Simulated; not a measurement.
# AcP: finding the volume of zero pressure, part 2 of 2

The cell of AcP is brought to zero pressure in steps from a wide start, first on a coarse mesh.

DFT PBE, scalar-relativistic, plane waves, PAW.

## Step 7: Fine mesh, 31.22 Å³/atom

input.yaml

```yaml
crystal:
  lattice:
    - [0.0, 3.1489524305, 3.1489524305]
    - [3.1489524305, 0.0, 3.1489524305]
    - [3.1489524305, 3.1489524305, 0.0]
  atoms:
    - { symbol: Ac, position: [0.5, 0.5, 0.5] }
    - { symbol: P, position: [0.0, 0.0, 0.0] }
basis:
  ecutwfc: 600
  ecutrho_ratio: 5
kpoints:
  mp_grid: { grid: [10, 10, 10] }
hamiltonian:
  xc: pbe
scf:
  occupations: { method: gaussian, width: 0.01 }
output:
  forces: true
  stress: true
  eigenvalues: true
checkpoint:
  read: start.run
  write: ck
  compress: false
  write_wavefunctions: false
  write_every: 100000
```

Launch:

```sh
$ dft run input.yaml --threads 2 --pin off --max-ram 4096MiB --backend cpu --events-out ev --progress --plain --runs-dir out
```

The program printed:

```text
[... 31 lines left out ...]
SCF 1 converged in 4 iterations: F = -16793.250788 eV  dr2 = 3.04e-8
SCF converged after 4 iterations
Free energy (F): -16793.250788 eV
Harris-Foulkes:  -16793.250788 eV  (|F-HF|=2.31e-9)
Internal energy: -16793.250788 eV  (E = F + TS)
E sigma→0 (E₀):  -16793.250788 eV
Fermi energy:    10.252618 eV
--- Per-component energies (eV) ---
  E_band       = -646.985762
  E_kinetic    = 465.843861
  E_local      = -3589.829112  (includes V_loc(G=0)·N_el)
  E_nonlocal   = 664.756608
  E_hartree    = 1270.170487
  E_xc         = -679.824163
  E_vxc        = -283.711801  (∫ρ·V_xc dr)
  E_paw        = -12220.233960  (= ΣΔE_a)
  E_vpaw       = -444.394532  (= ΣTr[D̂ρ^β])
  E_aug_tail   = 0.000666  (compensation charges beyond the density's cutoff)
  E_ewald      = -2704.135175
  E_smearing   = -0.000000  (= −TS)
  E_closure    = -0.000000  (closes the sum)
  Σ components = -16793.250788   (vs F -16793.250788, Δ=0.00e0)
--- Forces (eV/Å), atoms counted from 1 ---
  atom   1  Ac     0.00000000    -0.00000000     0.00000000
  atom   2  P     -0.00000000     0.00000000    -0.00000000
  max |Σ_I F_I| component: 1.17e-28 eV/Å
--- Stress (GPa, compression-positive) ---
       -0.076268       0.000000       0.000000
        0.000000      -0.076268       0.000000
       -0.000000       0.000000      -0.076268
  P = ⅓ Tr σ = -0.0763 GPa (-0.763 kbar)
--- Band table (eV; the first three rows and the last of 47) ---
  k-point 0: bands = ["-63.2843", "-63.2843", "-63.2843", "-63.2715", "-63.2715", "-24.0992", "-3.6634", "-3.6634", "-3.6634", "1.0833", "10.2117", "10.2117", "10.2117", "12.2133", "12.2133", "12.2133", "13.0614"]
  k-point 1: bands = ["-63.2843", "-63.2843", "-63.2843", "-63.2715", "-63.2715", "-24.0969", "-3.7518", "-3.6688", "-3.6688", "1.2320", "9.7005", "9.9624", "9.9624", "12.2181", "12.3725", "12.3725", "13.6168"]
  k-point 2: bands = ["-63.2843", "-63.2842", "-63.2842", "-63.2715", "-63.2715", "-24.0909", "-3.9646", "-3.6827", "-3.6827", "1.6127", "8.7801", "9.4792", "9.4792", "12.2780", "12.8005", "12.8005", "14.4975"]
  k-point 46: bands = ["-63.2842", "-63.2842", "-63.2842", "-63.2715", "-63.2715", "-24.0675", "-4.0981", "-3.9969", "-3.9455", "1.8930", "8.6144", "9.4432", "9.4584", "12.1927", "13.5715", "14.8769", "15.5446"]
```

Run time: 2.1 s. Hardware: 2 threads of Intel Xeon Platinum 8375C at 2.90GHz (Ice Lake), shared host; peak memory 0.52 GiB.

start.run is the saved state of the run that this one goes on from.

## Step 8: Fine mesh, 31.10 Å³/atom

input.yaml

```yaml
crystal:
  lattice:
    - [0.0, 3.1447482166, 3.1447482166]
    - [3.1447482166, 0.0, 3.1447482166]
    - [3.1447482166, 3.1447482166, 0.0]
  atoms:
    - { symbol: Ac, position: [0.5, 0.5, 0.5] }
    - { symbol: P, position: [0.0, 0.0, 0.0] }
basis:
  ecutwfc: 600
  ecutrho_ratio: 5
kpoints:
  mp_grid: { grid: [10, 10, 10] }
hamiltonian:
  xc: pbe
scf:
  occupations: { method: gaussian, width: 0.01 }
output:
  forces: true
  stress: true
  eigenvalues: true
  write_density: true
  write_potential: true
  elf: true
  volumetric_format: npy
```

Launch:

```sh
$ dft run input.yaml --threads 2 --pin off --max-ram 4096MiB --backend cpu --events-out ev --progress --plain --runs-dir out
```

The program printed:

```text
[... 32 lines left out ...]
SCF 1 converged in 7 iterations: F = -16793.250699 eV  dr2 = 2.45e-9
SCF converged after 7 iterations
Free energy (F): -16793.250699 eV
Harris-Foulkes:  -16793.250699 eV  (|F-HF|=1.85e-9)
Internal energy: -16793.250699 eV  (E = F + TS)
E sigma→0 (E₀):  -16793.250699 eV
Fermi energy:    10.299069 eV
--- Per-component energies (eV) ---
  E_band       = -645.376598
  E_kinetic    = 466.011497
  E_local      = -3584.372405  (includes V_loc(G=0)·N_el)
  E_nonlocal   = 664.797726
  E_hartree    = 1268.197648
  E_xc         = -679.891739
  E_vxc        = -283.802206  (∫ρ·V_xc dr)
  E_paw        = -12220.243732  (= ΣΔE_a)
  E_vpaw       = -444.404065  (= ΣTr[D̂ρ^β])
  E_aug_tail   = 0.000640  (compensation charges beyond the density's cutoff)
  E_ewald      = -2707.750333
  E_smearing   = -0.000000  (= −TS)
  E_closure    = 0.000000  (closes the sum)
  Σ components = -16793.250699   (vs F -16793.250699, Δ=0.00e0)
--- Forces (eV/Å), atoms counted from 1 ---
  atom   1  Ac     0.00000000    -0.00000000     0.00000000
  atom   2  P     -0.00000000     0.00000000     0.00000000
  max |Σ_I F_I| component: 2.93e-28 eV/Å
--- Stress (GPa, compression-positive) ---
        0.191818       0.000000       0.000000
        0.000000       0.191818       0.000000
       -0.000000      -0.000000       0.191818
  P = ⅓ Tr σ = 0.1918 GPa (1.918 kbar)
--- Band table (eV; the first three rows and the last of 47) ---
  k-point 0: bands = ["-63.2133", "-63.2133", "-63.2133", "-63.2005", "-63.2005", "-24.0317", "-3.5968", "-3.5968", "-3.5968", "1.1246", "10.2620", "10.2620", "10.2620", "12.2641", "12.2641", "12.2641", "13.1373"]
  k-point 1: bands = ["-63.2133", "-63.2133", "-63.2133", "-63.2005", "-63.2005", "-24.0293", "-3.6869", "-3.6022", "-3.6022", "1.2753", "9.7504", "10.0114", "10.0114", "12.2691", "12.4240", "12.4240", "13.6840"]
  k-point 2: bands = ["-63.2133", "-63.2133", "-63.2133", "-63.2005", "-63.2005", "-24.0232", "-3.9034", "-3.6164", "-3.6164", "1.6605", "8.8280", "9.5260", "9.5260", "12.3294", "12.8536", "12.8536", "14.5589"]
  k-point 46: bands = ["-63.2133", "-63.2133", "-63.2132", "-63.2005", "-63.2005", "-23.9992", "-4.0381", "-3.9354", "-3.8838", "1.9406", "8.6600", "9.4996", "9.5116", "12.2438", "13.6271", "14.9456", "15.6135"]
```

Wall time 2.6 s (2 threads of Intel Xeon Platinum 8375C at 2.90GHz (Ice Lake), shared host); peak memory 0.55 GiB.

## Step 9: Fine mesh, 31.19 Å³/atom

input.yaml

```yaml
crystal:
  lattice:
    - [0.0, 3.1477480593, 3.1477480593]
    - [3.1477480593, 0.0, 3.1477480593]
    - [3.1477480593, 3.1477480593, 0.0]
  atoms:
    - { symbol: Ac, position: [0.5, 0.5, 0.5] }
    - { symbol: P, position: [0.0, 0.0, 0.0] }
basis:
  ecutwfc: 600
  ecutrho_ratio: 5
kpoints:
  mp_grid: { grid: [10, 10, 10] }
hamiltonian:
  xc: pbe
scf:
  occupations: { method: gaussian, width: 0.01 }
output:
  forces: true
  stress: true
  eigenvalues: true
```

Launch:

```sh
$ dft run input.yaml --threads 2 --pin off --max-ram 4096MiB --backend cpu --events-out ev --progress --plain --runs-dir out
```

The program printed:

```text
Warning: RAYON_NUM_THREADS=2 ignored (pool sized by the plan → 2); use --threads N
Engine: dft, x86_64-unknown-linux-gnu
Pseudopotentials: kind: paw
Pseudopotential: Ac, paw, valence charge 21, recommended cutoff 590 eV (normal), Ac.paw
Pseudopotential: P, paw, valence charge 5, recommended cutoff 420 eV (normal), P.paw
Functional definition: PBE
  parameter kappa = 0.804
  parameter beta = 0.06672455060314922
  exchange = pbe_x(kappa = kappa, mu = beta*pi^2/3)
  correlation = pbe_c(beta = beta)
Crystal: 2 atoms, lattice volume = 62.378 Å³
Basis set: ecut = 600 eV, 2085 PW (Γ), exchange–correlation on 80×80×80 points (8 copies of the dense FFT grid, shifted against one another)
Bands: 17, of which v1, the nominal top of the filled ones, is band 13 counted from 1 (12 counted from 0)
Symmetry: 48 space group operations
Space group: Fm-3m (ITA 225), of the structure as read, at distance tolerance 4.0e-5 Å
k-points: 47 of 1000
Non-local potential: Ac, projectors of the file, l = 0: 3, l = 1: 3, l = 2: 3, l = 3: 3
Non-local potential: P, projectors of the file, l = 0: 2, l = 1: 2, l = 2: 2
PAW form: soft (Blöchl's): semilocal exchange-correlation on the pseudo side does not see the compensation charge
PAW one-centre angular grid: Ac, 590 points (default); XC on 64 Gauss nodes
PAW one-centre angular grid: P, 110 points (default); XC on 64 Gauss nodes
Initial density: superposition of atomic densities (chi_scale 0.1, normalization cell, long waves kept (reshape's long-wave potential 0.00 eV rms))
Initial wavefunctions: pseudopotential atomic-orbital guess
Functional: x = pbe(κ = 0.804, μ = 0.2195149727645171), c = pbe(β = 0.06672455060314922)
SCF iter   1: F=—  HF=-16793.332146 eV  |F-HF|=—  |Δ(HF+E_count)|=         —  Δρ=2.30e-2  dr2=5.51e-1  ethr=3.10e-3  ⟨swp⟩=9.8  Hψ=5949  notcnv=0
preconditioner: auto → none  [insulator: Δε(μ)=0.391 eV  Ē_g=11.594 eV  σ=0.010 eV  W_gap=1.00  n_scr=14 (ndim 8)  ℏωp=17.6 eV  f_vac=0.000  D(μ)=0.00/eV (n_scr^D=0)  ε∞_Penn≈3.3]
SCF iter   2: F=—  HF=-16793.254399 eV  |F-HF|=—  |Δ(HF+E_count)|=   7.77e-2  Δρ=1.16e-2  dr2=8.49e-2  ethr=2.12e-3  ⟨swp⟩=2.9  Hψ=1599  notcnv=0
SCF iter   3: F=—  HF=-16793.249521 eV  |F-HF|=—  |Δ(HF+E_count)|=   4.88e-3  Δρ=5.45e-3  dr2=2.38e-2  ethr=3.26e-4  ⟨swp⟩=3.5  Hψ=1380  notcnv=0
SCF iter   4: F=—  HF=-16793.250640 eV  |F-HF|=—  |Δ(HF+E_count)|=   1.12e-3  Δρ=7.47e-4  dr2=2.13e-4  ethr=9.15e-5  ⟨swp⟩=2.7  Hψ=1240  notcnv=0
SCF iter   5: F=—  HF=-16793.250797 eV  |F-HF|=—  |Δ(HF+E_count)|=   1.57e-4  Δρ=1.80e-4  dr2=5.94e-6  ethr=8.21e-7  ⟨swp⟩=2.2  Hψ=1325  notcnv=0
SCF iter   6: F=—  HF=-16793.250805 eV  |F-HF|=—  |Δ(HF+E_count)|=   7.94e-6  Δρ=1.79e-5  dr2=1.44e-7  ethr=2.28e-8  ⟨swp⟩=2.7  Hψ=1452  notcnv=0
SCF iter   7: F=-16793.250805 eV  HF=-16793.250805 eV  |F-HF|=1.80e-9  |Δ(HF+E_count)|=   5.99e-8  Δρ=1.85e-6  dr2=2.41e-9  ethr=3.85e-10  ⟨swp⟩=9.1  Hψ=4647  notcnv=0
SCF 1 converged in 7 iterations: F = -16793.250805 eV  dr2 = 2.41e-9
SCF converged after 7 iterations
Free energy (F): -16793.250805 eV
Harris-Foulkes:  -16793.250805 eV  (|F-HF|=1.80e-9)
Internal energy: -16793.250805 eV  (E = F + TS)
E sigma→0 (E₀):  -16793.250805 eV
Fermi energy:    10.265859 eV
--- Per-component energies (eV) ---
  E_band       = -646.529967
  E_kinetic    = 465.891977
  E_local      = -3588.270837  (includes V_loc(G=0)·N_el)
  E_nonlocal   = 664.769395
  E_hartree    = 1269.608617
  E_xc         = -679.843557
  E_vxc        = -283.737716  (∫ρ·V_xc dr)
  E_paw        = -12220.237245  (= ΣΔE_a)
  E_vpaw       = -444.397651  (= ΣTr[D̂ρ^β])
  E_aug_tail   = 0.000658  (compensation charges beyond the density's cutoff)
  E_ewald      = -2705.169814
  E_smearing   = -0.000000  (= −TS)
  E_closure    = -0.000000  (closes the sum)
  Σ components = -16793.250805   (vs F -16793.250805, Δ=0.00e0)
--- Forces (eV/Å), atoms counted from 1 ---
  atom   1  Ac     0.00000000    -0.00000000    -0.00000000
  atom   2  P     -0.00000000     0.00000000     0.00000000
  max |Σ_I F_I| component: 1.16e-28 eV/Å
--- Stress (GPa, compression-positive) ---
        0.000070      -0.000000       0.000000
        0.000000       0.000070      -0.000000
       -0.000000       0.000000       0.000070
  P = ⅓ Tr σ = 0.0001 GPa (0.001 kbar)
--- Band table (eV; the first three rows and the last of 47) ---
  k-point 0: bands = ["-63.2643", "-63.2643", "-63.2643", "-63.2515", "-63.2515", "-24.0801", "-3.6445", "-3.6445", "-3.6445", "1.0951", "10.2260", "10.2260", "10.2260", "12.2278", "12.2278", "12.2278", "13.0830"]
  k-point 1: bands = ["-63.2643", "-63.2643", "-63.2643", "-63.2515", "-63.2515", "-24.0778", "-3.7334", "-3.6499", "-3.6499", "1.2443", "9.7147", "9.9764", "9.9764", "12.2326", "12.3872", "12.3872", "13.6384"]
  k-point 2: bands = ["-63.2643", "-63.2643", "-63.2643", "-63.2515", "-63.2515", "-24.0718", "-3.9472", "-3.6639", "-3.6639", "1.6264", "8.7938", "9.4926", "9.4926", "12.2926", "12.8156", "12.8156", "14.5150"]
  k-point 46: bands = ["-63.2643", "-63.2642", "-63.2642", "-63.2515", "-63.2515", "-24.0481", "-4.0810", "-3.9794", "-3.9280", "1.9066", "8.6274", "9.4593", "9.4735", "12.2073", "13.5874", "14.8965", "15.5642"]
```

Wall time 2.2 s (2 threads of Intel Xeon Platinum 8375C at 2.90GHz (Ice Lake), shared host); peak memory 0.55 GiB.

## Step 10: Pressure against volume

| mesh | volume (Å³/atom) | pressure (GPa) | gap on the mesh |
| --- | --- | --- | --- |
| 6×6×6 | 37.399 | -8.25 | 0.36 eV |
| 6×6×6 | 35.529 | -6.58 | 0.29 eV |
| 6×6×6 | 33.753 | -4.42 | 0.21 eV |
| 6×6×6 | 32.065 | -1.68 | 0.13 eV |
| 6×6×6 | 31.225 | -0.02 | 0.08 eV |
| 10×10×10 | 31.225 | -0.08 | 0.08 eV |
| 10×10×10 | 31.100 | 0.19 | 0.07 eV |
| 10×10×10 | 31.189 | 0.00 | 0.08 eV |

## Step 11: Summary of results

This closing draws on all 2 parts.

| quantity | value |
| --- | --- |
| relaxed cell (conventional) | a = 6.295 Å, b = 6.295 Å, c = 6.295 Å, α = 90.00°, β = 90.00°, γ = 90.00° |
| volume | 31.19 Å³/atom |
| pressure left | 0.00 GPa |
| gap on the mesh | 0.08 eV |

**Reading.** 8 runs bring the pressure to 0.00 GPa, at 83 % of the first volume. These runs have no spin-orbit coupling; with Ac it would split and shift bands.

The gaps are Kohn-Sham values of a semilocal functional, not quasiparticle or optical gaps. Such gaps usually fall short of the measured ones.
